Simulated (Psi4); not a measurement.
**CBrCl3 (SMILES ClC(Cl)(Cl)Br): PBE0/def2-SVP**

Aim: the energy change on altering one bond length of CBrCl3 at PBE0/def2-SVP, from 2 runs. 

The calculation is run with Psi4 1.11.

12 further runs of the same task are left out: 11 that didn't finish, 1 set aside as unsound or not needed. Runs told in other sessions of the task aren't counted.

## 1. Starting point

CBrCl3: 5 atoms, total charge 0, spin state singlet. SMILES: `ClC(Cl)(Cl)Br`. The shape is that of a PBE0-D4/def2-TZVP optimisation.

Bond lengths: Cl1–C2 1.759 Å, C2–Cl3 1.759 Å, C2–Cl4 1.759 Å, C2–Br5 1.945 Å. Angles: Cl1–C2–Cl3 109.7°, Cl1–C2–Cl4 109.7°, Cl1–C2–Br5 109.3°, Cl3–C2–Cl4 109.7°, Cl3–C2–Br5 109.3°, Cl4–C2–Br5 109.3°.

## 2. Energy and forces at PBE0/def2-SVP

Input file input.dat:

```
memory 2200 MB

molecule {
  0 1
  Cl
  C 1 1.759026
  Cl 2 1.759022 1 109.68605
  Cl 2 1.759031 3 109.68562 1 120.52945
  Br 2 1.944654 3 109.25546 4 119.73427
  symmetry c1
}

set puream true
set e_convergence 1e-09
set d_convergence 1e-08
set scf_type pk
set dft_radial_points 99
set dft_spherical_points 590

energy_value = gradient('pbe0/def2-SVP')
```

Started as:

```bash
$ psi4 input.dat output.dat -n 1
```

output.dat:

```text
[...]
  Running in c1 symmetry.
[...]
  Nuclear repulsion =  621.286939498917832
[...]
  Multiplicity = 1
[...]
  Nalpha       = 46
  Nbeta        = 46
[...]
    Number of basis functions: 100
[...]
   @RKS iter   1: -3990.95879113626506   -1.01899e+00   1.34488e-02 ADIIS/DIIS
[...]
   @RKS iter  11: -3991.26083006870476   -2.72848e-12   2.43092e-09 DIIS
[...]
    Orbital Energies [Eh]
    ---------------------
    Doubly Occupied:
       1A   -483.219950     2A   -101.713247     3A   -101.713246
       4A   -101.713186     5A    -62.654164     6A    -56.444437
       7A    -56.440239     8A    -56.440239     9A    -10.458494
      10A     -9.566324    11A     -9.566323    12A     -9.566282
      13A     -8.800589    14A     -7.308381    15A     -7.308380
      16A     -7.308357    17A     -7.297057    18A     -7.297056
      19A     -7.297047    20A     -7.297044    21A     -7.297026
      22A     -7.297025    23A     -6.616753    24A     -6.601660
      25A     -6.601660    26A     -2.701974    27A     -2.697699
      28A     -2.697698    29A     -2.685584    30A     -2.685584
      31A     -1.000762    32A     -0.879196    33A     -0.879194
      34A     -0.827338    35A     -0.639075    36A     -0.517936
[...]
  @RKS Final Energy: -3991.26083006870476
   => Energetics <=
    Nuclear Repulsion Energy =            621.2869394989178318
    One-Electron Energy =               -6777.5886158228522618
    Two-Electron Energy =                2301.4207558891525878
    DFT Exchange-Correlation Energy =    -136.3799096339227219
    Empirical Dispersion Energy =           0.0000000000000000
    VV10 Nonlocal Energy =                  0.0000000000000000
    Total Energy =                      -3991.2608300687047631
[...]
 Multipole Moments:
 ------------------------------------------------------------------------------------
     Multipole            Electronic (a.u.)      Nuclear  (a.u.)        Total (a.u.)
 ------------------------------------------------------------------------------------
 L = 1.  Multiply by 2.5417464519 to convert [e a0] to [Debye]
 Dipole X            :          7.8067434           -7.7954762            0.0112672
 Dipole Y            :          4.4592726           -4.4528534            0.0064193
 Dipole Z            :          3.1407730           -3.1362506            0.0045225
 Magnitude           :                                                    0.0137335
[...]
  -Total Gradient:
     Atom            X                  Y                   Z
    ------   -----------------  -----------------  -----------------
       1       -0.000224230389    -0.000130146666     0.004177150706
       2       -0.001021957501    -0.000582767472    -0.000413427303
       3       -0.000221331914     0.003893648827    -0.001526956456
       4        0.003237355033    -0.002167304040    -0.001527143403
       5       -0.001773794592    -0.001013767485    -0.000712401238
[...]
```

Wall time 25 s (1 thread of Intel Xeon Platinum 8259CL at 2.50GHz (Skylake/Cascade Lake), shared host); peak memory 0.95 GiB.

## 3. The distorted shape: the energy at PBE0/def2-SVP

Input file cbrcl3.xyz:

```xyz
5
CBrCl3
Cl     0.688194    -0.637214     1.775727
C      0.476604    -0.173974     0.092037
Cl    -1.695240     0.443310    -0.269970
Cl     0.889464    -1.528454    -0.951573
Br     1.645674     1.326576    -0.312073
```

Input file run.py:

```python
import psi4

psi4.set_memory(2200000000)
psi4.set_num_threads(1)
psi4.set_output_file('psi4.out', False)

with open('cbrcl3.xyz') as f:
    atoms = ''.join(f.readlines()[2:])
m = psi4.geometry('0 1\n' + atoms + 'symmetry c1')

psi4.set_options({
    'puream': True,
    'e_convergence': 1e-09,
    'd_convergence': 1e-08,
    'scf_type': 'pk',
    'dft_radial_points': 99,
    'dft_spherical_points': 590,
})

e_tot, wfn = psi4.energy("pbe0/def2-SVP", return_wfn=True)
print(f'total energy {e_tot:.8f} hartree = {e_tot * 27.211386:.5f} eV')
for k, v in sorted(psi4.core.scalar_variables().items()):
    print(f'{k:45s} {v:18.10f}')
```

Started as:

```bash
$ python run.py
```

psi4.out:

```text
[...]
  Running in c1 symmetry.
[...]
  Nuclear repulsion =  586.862808725791638
[...]
  Multiplicity = 1
[...]
  Nalpha       = 46
  Nbeta        = 46
[...]
    Number of basis functions: 100
[...]
   @RKS iter   1: -3990.89043953032979   -1.33198e+00   1.35292e-02 ADIIS/DIIS
[...]
   @RKS iter  12: -3991.21631460754088   -1.36424e-11   6.45662e-09 DIIS
[...]
    Orbital Energies [Eh]
    ---------------------
    Doubly Occupied:
       1A   -483.238177     2A   -101.734409     3A   -101.734368
       4A   -101.676581     5A    -62.672101     6A    -56.462465
       7A    -56.458274     8A    -56.458067     9A    -10.478366
      10A     -9.586493    11A     -9.586465    12A     -9.523757
      13A     -8.818329    14A     -7.328552    15A     -7.328536
      16A     -7.317638    17A     -7.317632    18A     -7.316966
      19A     -7.316954    20A     -7.266631    21A     -7.254885
      22A     -7.254882    23A     -6.634615    24A     -6.619616
      25A     -6.618968    26A     -2.719779    27A     -2.715689
      28A     -2.715188    29A     -2.703146    30A     -2.703136
      31A     -0.984243    32A     -0.891813    33A     -0.842477
      34A     -0.802475    35A     -0.646981    36A     -0.516841
[...]
  @RKS Final Energy: -3991.21631460754088
   => Energetics <=
    Nuclear Repulsion Energy =            586.8628087257916377
    One-Electron Energy =               -6708.4509473525413341
    Two-Electron Energy =                2266.6402017831760531
    DFT Exchange-Correlation Energy =    -136.2683777639665550
    Empirical Dispersion Energy =           0.0000000000000000
    VV10 Nonlocal Energy =                  0.0000000000000000
    Total Energy =                      -3991.2163146075408804
[...]
 Multipole Moments:
 ------------------------------------------------------------------------------------
     Multipole            Electronic (a.u.)      Nuclear  (a.u.)        Total (a.u.)
 ------------------------------------------------------------------------------------
 L = 1.  Multiply by 2.5417464519 to convert [e a0] to [Debye]
 Dipole X            :          7.0744476           -6.2580608            0.8163868
 Dipole Y            :          7.0062233           -7.1841237           -0.1779004
 Dipole Z            :         -1.7675269            1.8859223            0.1183954
 Magnitude           :                                                    0.8438919
[...]
```

The script printed:

```text
total energy -3991.21631461 hartree = -108606.52775 eV
CURRENT ENERGY                                  -3991.2163146075
CURRENT REFERENCE ENERGY                        -3991.2163146075
DD SOLVATION ENERGY                                 0.0000000000
DFT FUNCTIONAL TOTAL ENERGY                     -3991.2163146075
DFT TOTAL ENERGY                                -3991.2163146075
DFT VV10 ENERGY                                     0.0000000000
DFT XC ENERGY                                    -136.2683777640
GRID ELECTRONS ALPHA                               45.9999999267
GRID ELECTRONS BETA                                45.9999999267
GRID ELECTRONS TOTAL                               91.9999998534
NUCLEAR REPULSION ENERGY                          586.8628087258
ONE-ELECTRON ENERGY                             -6708.4509473525
PCM POLARIZATION ENERGY                             0.0000000000
PE ENERGY                                           0.0000000000
SCF ITERATION ENERGY                            -3991.2163146075
SCF ITERATIONS                                     12.0000000000
SCF TOTAL ENERGY                                -3991.2163146075
TWO-ELECTRON ENERGY                              2266.6402017832
XC GRID RADIAL POINTS                              99.0000000000
XC GRID SPHERICAL POINTS                          590.0000000000
XC GRID TOTAL POINTS                           262077.0000000000
```

It took 15 s on 1 thread of Intel Xeon Platinum 8259CL at 2.50GHz (Skylake/Cascade Lake), shared host; peak memory 0.94 GiB.

## 4. What came out

At PBE0/def2-SVP:

| quantity | value |
| --- | --- |
| first shape: total energy | -3991.26083 Eh |
| first shape: dipole moment | 0.03 D |
| first shape: HOMO energy | -8.49 eV |
| first shape: LUMO energy | -1.50 eV |
| first shape: HOMO–LUMO gap | 6.99 eV |
| first shape: largest force on an atom | 0.215 eV/Å |
| distorted shape: total energy | -3991.21631 Eh |
| distorted shape: dipole moment | 2.14 D |
| distorted shape: HOMO energy | -8.45 eV |
| distorted shape: LUMO energy | -3.78 eV |
| distorted shape: HOMO–LUMO gap | 4.67 eV |
| energy change with the C2–Cl3 bond stretched from 1.759 to 2.287 Å | 1.211 eV |

In words: With the C2–Cl3 bond stretched from 1.759 to 2.287 Å the energy rises by 1.21 eV (117 kJ/mol). The first shape isn't relaxed at this level, so the change isn't measured from a minimum.
